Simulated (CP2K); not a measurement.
# C3H6AlB (SMILES CBC#[C][AlH2]): PM6, part 2 of 2

CP2K 2026.2.

### 3 The doublet anion at the same level

molecule.inp

```
&GLOBAL
  PROJECT molecule
  RUN_TYPE ENERGY_FORCE
  PRINT_LEVEL MEDIUM
&END GLOBAL

&FORCE_EVAL
  METHOD Quickstep
  &DFT
    CHARGE -1
    MULTIPLICITY 2
    SPIN_POLARIZED T
    &QS
      METHOD PM6
      EPS_DEFAULT 1.0E-10
      &SE
        &COULOMB
          CUTOFF [angstrom] 50
          RC_RANGE [angstrom] 0
        &END COULOMB
        &EXCHANGE
          CUTOFF [angstrom] 50
          RC_RANGE [angstrom] 0
        &END EXCHANGE
      &END SE
    &END QS
    &POISSON
      PERIODIC NONE
      POISSON_SOLVER ANALYTIC
    &END POISSON
    &SCF
      SCF_GUESS ATOMIC
      EPS_SCF 1.0E-06
      MAX_SCF 40
      &OT
        MINIMIZER CG
        PRECONDITIONER FULL_ALL
      &END OT
      &OUTER_SCF
        EPS_SCF 1.0E-06
        MAX_SCF 8
      &END OUTER_SCF
    &END SCF
    &PRINT
      &MOMENTS
        PERIODIC F
        REFERENCE COM
        MAX_MOMENT 1
      &END MOMENTS
      &MO_CUBES
        NLUMO 3
        NHOMO -1
        WRITE_CUBE F
      &END MO_CUBES
      &HIRSHFELD OFF
      &END HIRSHFELD
    &END PRINT
  &END DFT
  &SUBSYS
    &CELL
      ABC 13.1 10.7 14.9
      PERIODIC NONE
    &END CELL
    &COORD
      SCALED T
      C    0.36569122   0.46917804   0.66072450
      B    0.47255000   0.53207523   0.64351242
      C    0.51335840   0.53743972   0.54914329
      C    0.54636603   0.54263411   0.47207416
      Al   0.59467137   0.55549579   0.34925268
      H    0.34289656   0.46727617   0.73082047
      H    0.36473779   0.37353598   0.63558960
      H    0.30644618   0.51804065   0.62318020
      H    0.52093321   0.57586028   0.70178826
      H    0.69355382   0.62646402   0.32298221
      H    0.53579275   0.49724065   0.26917953
    &END COORD
  &END SUBSYS
  &PRINT
    &FORCES ON
    &END FORCES
  &END PRINT
&END FORCE_EVAL
```

Started as:

```
$ OMP_NUM_THREADS=1 cp2k.psmp -i molecule.inp -o molecule.out
```

Log:

```text
CP2K| version string:                                       CP2K version 2026.2
 CP2K| Input file name                                              molecule.inp

 GLOBAL| Basis set file name                                           BASIS_SET
 GLOBAL| Potential file name                                           POTENTIAL
 GLOBAL| Coordinate file name                                      __STD_INPUT__
 GLOBAL| Method name                                                        CP2K
 GLOBAL| Project name                                                   molecule
 GLOBAL| Run type                                                   ENERGY_FORCE
 GLOBAL| FFT library                                                       FFTW3
 GLOBAL| Diagonalization library                                       ScaLAPACK
 GLOBAL| Global print level                                               MEDIUM
 GLOBAL| Total number of message passing processes                             1
 GLOBAL| Number of threads for this process                                    1
 GLOBAL| CPU model name                                                  UNKNOWN

 CELL| Volume [angstrom^3]:                                          2088.533000
 CELL| Vector a [angstrom]:      13.100     0.000     0.000   |a| =    13.100000
 CELL| Vector b [angstrom]:       0.000    10.700     0.000   |b| =    10.700000
 CELL| Vector c [angstrom]:       0.000     0.000    14.900   |c| =    14.900000
 CELL| Angle (b,c), alpha [degree]:                                    90.000000
 CELL| Angle (a,c), beta  [degree]:                                    90.000000
 CELL| Angle (a,b), gamma [degree]:                                    90.000000
 CELL| Numerically orthorhombic:                                             YES
 CELL| Periodicity                                                          NONE

 GENERATE|  Preliminary Number of Bonds generated:                             0
 GENERATE|  Achieved consistency in connectivity generation.

                                   2008 - 2015

 SEMIEMPIRICAL|                             Coulomb Integral cutoff/taper values
 SEMIEMPIRICAL| Cutoff [a.u.]                                             94.486
 SEMIEMPIRICAL| Taper  [a.u.]                                             94.486
 SEMIEMPIRICAL| Range  [a.u.]                                              0.000

 SEMIEMPIRICAL|                            Exchange Integral cutoff/taper values
 SEMIEMPIRICAL| Cutoff [a.u.]                                             94.486
 SEMIEMPIRICAL| Taper  [a.u.]                                             94.486
 SEMIEMPIRICAL| Range  [a.u.]                                              0.000

 ATOMIC KIND INFORMATION

  1. Atomic kind: C                                     Number of atoms:       3

     Orbital Basis Set                                             Carbon_STO-6G

       Number of orbital shell sets:                                           2
       Number of orbital shells:                                               2
       Number of primitive Cartesian functions:                               12
       Number of Cartesian basis functions:                                    4
       Number of spherical basis functions:                                    4
       Norm type:                                                              2

     AE Potential information for                                         Carbon
       Gaussian exponent of the core charge distribution:               3.373250
       Electronic configuration (s p d ...):                       2   2   0   0

  2. Atomic kind: B                                     Number of atoms:       1

     Orbital Basis Set                                              Boron_STO-6G

       Number of orbital shell sets:                                           2
       Number of orbital shells:                                               2
       Number of primitive Cartesian functions:                               12
       Number of Cartesian basis functions:                                    4
       Number of spherical basis functions:                                    4
       Norm type:                                                              2

     AE Potential information for                                          Boron
       Gaussian exponent of the core charge distribution:               2.974420
       Electronic configuration (s p d ...):                       2   1   0   0

  3. Atomic kind: Al                                    Number of atoms:       1

     Orbital Basis Set                                          Aluminium_STO-6G

       Number of orbital shell sets:                                           3
       Number of orbital shells:                                               3
       Number of primitive Cartesian functions:                               18
       Number of Cartesian basis functions:                                   10
       Number of spherical basis functions:                                    9
       Norm type:                                                              2

     AE Potential information for                                      Aluminium
       Gaussian exponent of the core charge distribution:               1.436369
       Electronic configuration (s p d ...):                       2   1   0   0

  4. Atomic kind: H                                     Number of atoms:       6

     Orbital Basis Set                                           Hydrogen_STO-6G

       Number of orbital shell sets:                                           1
       Number of orbital shells:                                               1
       Number of primitive Cartesian functions:                                6
       Number of Cartesian basis functions:                                    1
       Number of spherical basis functions:                                    1
       Norm type:                                                              2

     AE Potential information for                                       Hydrogen
       Gaussian exponent of the core charge distribution:              12.500000
       Electronic configuration (s p d ...):                       1   0   0   0

 MOLECULE KIND INFORMATION

 All atoms are their own molecule, skipping detailed information

 TOTAL NUMBERS AND MAXIMUM NUMBERS

  Total number of            - Atomic kinds:                                   4
                             - Atoms:                                         11
                             - Shell sets:                                    17
                             - Shells:                                        17
                             - Primitive Cartesian functions:                102
                             - Cartesian basis functions:                     32
                             - Spherical basis functions:                     31

  Maximum angular momentum of the orbital basis functions:                     2

 MODULE QUICKSTEP: ATOMIC COORDINATES IN ANGSTROM

   Atom Kind Element         X             Y             Z       Z(eff)     Mass
      1    1 C     6      4.790555      5.020205      9.844795   4.0000  12.0107
      2    2 B     5      6.190405      5.693205      9.588335   3.0000  10.8110
      3    1 C     6      6.724995      5.750605      8.182235   4.0000  12.0107
[... 7 lines of this table left out ...]
     11    4 H     1      7.018885      5.320475      4.010775   1.0000   1.0079

 SCF PARAMETERS         Density guess:                                    ATOMIC
                        --------------------------------------------------------
                        max_scf:                                              40
                        max_scf_history:                                       0
                        max_diis:                                              4
                        --------------------------------------------------------
                        eps_scf:                                        1.00E-06
                        eps_scf_history:                                0.00E+00
                        eps_diis:                                       0.00E+00
                        eps_eigval:                                     1.00E-05
                        --------------------------------------------------------
                        level_shift [a.u.]:                             0.000000
                        --------------------------------------------------------
                        Outer loop SCF in use
                        No variables optimised in outer loop
                        eps_scf                                         1.00E-06
                        max_scf                                                8
                        No outer loop optimization
                        step_size                                       5.00E-01

 PW_GRID| Information for grid number                                          1
 PW_GRID| Cutoff [a.u.]                                                      1.0
 PW_GRID| spherical cutoff:                                                   NO
 PW_GRID|   Bounds   1             -6       5                Points:          12
 PW_GRID|   Bounds   2             -4       4                Points:           9
 PW_GRID|   Bounds   3             -7       7                Points:          15
 PW_GRID| Volume element (a.u.^3)   8.700         Volume (a.u.^3)     14094.1195
 PW_GRID| Grid span                                                    FULLSPACE

 POISSON| Solver                                                        ANALYTIC
 POISSON| Periodicity                                                       NONE

 Extrapolation method: initial_guess

 Spin 1

 Number of electrons:                                                         13
 Number of occupied orbitals:                                                 13
 Number of molecular orbitals:                                                13

 Spin 2

 Number of electrons:                                                         12
 Number of occupied orbitals:                                                 12
 Number of molecular orbitals:                                                12

 Number of orbital functions:                                                 31
 Number of independent orbital functions:                                     31

 SCF WAVEFUNCTION OPTIMIZATION

  ----------------------------------- OT ---------------------------------------
  Minimizer      : CG                  : conjugate gradient
  Preconditioner : FULL_ALL            : diagonalization, state selective
  Precond_solver : DEFAULT
  Line search    : 2PNT                : 2 energies, one gradient
  stepsize       :    0.15000000                  energy_gap     :    0.08000000
  eps_taylor     :   0.10000E-15                  max_taylor     :             4
  ----------------------------------- OT ---------------------------------------

  Step     Update method      Time    Convergence         Total energy    Change
  ------------------------------------------------------------------------------
     1 OT CG       0.15E+00    0.0     0.15278973       -14.3953907243 -1.44E+01
     - OT LS       0.22E+00    0.0                      -16.2011276825
     2 OT CG       0.22E+00    0.0     0.24569945       -16.4989116486 -2.10E+00
[... 75 lines of this table left out ...]
    40 OT CG       0.24E+00    0.0     0.00014109       -20.2830062594 -2.32E-06

  Leaving inner SCF loop after reaching    40 steps.

  Core-core repulsion energy [eV]:                           1289.85165112327923
  Core Hamiltonian energy [eV]:                              -876.82983214960711
  Two-electron integral energy [eV]:                        -1929.90097612548175
  Electronic energy [eV]:                                   -1841.78032021234799

  Total energy [eV]:                                         -551.92866908906888

  Atomic reference energy [eV]:                               555.80432969138985
  Heat of formation [kcal/mol]:                                89.37486378118410

  outer SCF iter =    1 RMS gradient =   0.14E-03 energy =        -20.2830062594

  ----------------------------------- OT ---------------------------------------
  Minimizer      : CG                  : conjugate gradient
  Preconditioner : FULL_ALL            : diagonalization, state selective
  Precond_solver : DEFAULT
  Line search    : 2PNT                : 2 energies, one gradient
  stepsize       :    0.15000000                  energy_gap     :    0.08000000
  eps_taylor     :   0.10000E-15                  max_taylor     :             4
  ----------------------------------- OT ---------------------------------------

  Step     Update method      Time    Convergence         Total energy    Change
  ------------------------------------------------------------------------------
     1 OT CG       0.15E+00    0.0     0.00017912       -20.2830081034 -1.84E-06
     - OT LS       0.60E+00    0.0                      -20.2830114457
     2 OT CG       0.60E+00    0.0     0.00004448       -20.2830168205 -8.72E-06
[... 11 lines of this table left out ...]
     8 OT CG       0.84E+00    0.0     0.00000046       -20.2830177298 -3.98E-10

  *** SCF run converged in     8 steps ***

  Core-core repulsion energy [eV]:                           1289.85165112327923
  Core Hamiltonian energy [eV]:                              -876.83919589448192
  Two-electron integral energy [eV]:                        -1929.88287288939000
  Electronic energy [eV]:                                   -1841.78063233917692

  Total energy [eV]:                                         -551.92898121589781

  Atomic reference energy [eV]:                               555.80432969138985
  Heat of formation [kcal/mol]:                                89.36766596494591

  outer SCF iter =    2 RMS gradient =   0.46E-06 energy =        -20.2830177298
  outer SCF loop converged in   2 iterations or   94 steps

 POPULATION ANALYSIS

 # Atom  Element  Kind  Atomic population (alpha,beta)   Net charge  Spin moment
      1     C        1           2.156912     2.219175    -0.376087    -0.062262
      3     C        1           1.833944     2.026861     0.139195    -0.192917
      4     C        1           2.442130     2.124587    -0.566716     0.317543
[... 7 lines of this table left out ...]
     11     H        4           0.552547     0.552781    -0.105328    -0.000234
 # Total charge and spin        13.000000    12.000000    -1.000000

 SE_DIPOLE| Dipole type                                             non-periodic
 SE_DIPOLE| Moment [a.u.]          -0.22056447       0.10998145       1.85442621
 SE_DIPOLE| Moment [Debye]         -0.56061891       0.27954494       4.71348083
 SE_DIPOLE| Derivative [a.u.]       0.00000000       0.00000000       0.00000000

 *** WARNING in qs_scf_post_se.F:140 :: Printing of MO cube files not ***
 *** implemented for Semi-Empirical method.                           ***

 ENERGY| Total FORCE_EVAL ( QS ) energy [hartree]            -20.283017729913581

 FORCES| Atomic forces [hartree/bohr]
 FORCES|   Atom     x               y               z               |f|
 FORCES|      1 -1.15287357E-02 -5.73342766E-03 -1.52991648E-03   1.29662864E-02
 FORCES|      2  9.64062318E-03  6.76422184E-04 -2.55182920E-02   2.72870370E-02
 FORCES|      3  3.53952223E-04 -1.89453240E-04 -5.70363943E-03   5.71775109E-03
[... 8 lines of this table left out ...]
 FORCES| Sum     8.32667268E-17 -4.85722573E-17 -8.39606162E-16
 FORCES| Total atomic force                                       8.45121956E-16

 MEMORY| Estimated peak process memory [MiB]                                 139

 -------------------------------------------------------------------------------
 ----                             MULTIGRID INFO                            ----
 -------------------------------------------------------------------------------
 total grid count     :          2352              cutoff [a.u.]            1.00

 -------------------------------------------------------------------------------
 -                                                                             -
 -                                T I M I N G                                  -
 -                                                                             -
 -------------------------------------------------------------------------------
 SUBROUTINE                       CALLS  ASD         SELF TIME        TOTAL TIME
                                MAXIMUM       AVERAGE  MAXIMUM  AVERAGE  MAXIMUM
 CP2K                                 1  1.0    0.003    0.003    1.053    1.053
 qs_forces                            1  2.0    0.000    0.000    1.046    1.046
 qs_energies                          1  3.0    0.000    0.000    1.042    1.042
 scf_env_do_scf                       1  4.0    0.000    0.000    1.037    1.037
 scf_env_do_scf_inner_loop           94  5.0    0.005    0.005    1.016    1.016
 qs_scf_new_mos                      94  6.0    0.000    0.000    0.912    0.912
 qs_scf_loop_do_ot                   94  7.0    0.001    0.001    0.911    0.911
 ot_scf_mini                         94  8.0    0.001    0.001    0.847    0.847
 dbcsr_multiply_generic            2628 11.0    0.049    0.049    0.777    0.777
 ot_mini                             94  9.0    0.000    0.000    0.436    0.436
 qs_ot_get_derivative                96 10.0    0.000    0.000    0.356    0.356
 make_m2s                          5256 12.0    0.022    0.022    0.316    0.316
 qs_ot_get_p                        192  9.0    0.001    0.001    0.299    0.299
 qs_ot_get_derivative_diag           78 11.0    0.001    0.001    0.232    0.232
 multiply_cannon                   2628 12.0    0.131    0.131    0.222    0.222
 -------------------------------------------------------------------------------

 -------------------------------------------------------------------------------
```

It took 1.3 s on 1 thread of Arm Neoverse V1, shared host.

### 4 Outcome

The summary covers parts 1 to 2.

Level: PM6.

```
                                                  quantity           value
                             singlet C3H6AlB: total energy    -20.25734 Eh
                            singlet C3H6AlB: dipole moment          0.67 D
singlet C3H6AlB: heat of formation at this unrelaxed shape  105.5 kcal/mol
                 singlet C3H6AlB: largest force on an atom      3.179 eV/Å
                               doublet anion: total energy    -20.28302 Eh
  doublet anion: heat of formation at this unrelaxed shape   89.4 kcal/mol
                   doublet anion: largest force on an atom      3.258 eV/Å
         vertical electron affinity (to the doublet anion)        0.699 eV
```

At fixed nuclei the extra electron is bound by 0.70 eV (67.4 kJ/mol). The largest force (singlet C3H6AlB) is 3.18 eV/Å: the shape isn't a stationary point for this species at this level. A minimal valence basis can't be trusted even for the sign of an electron affinity.
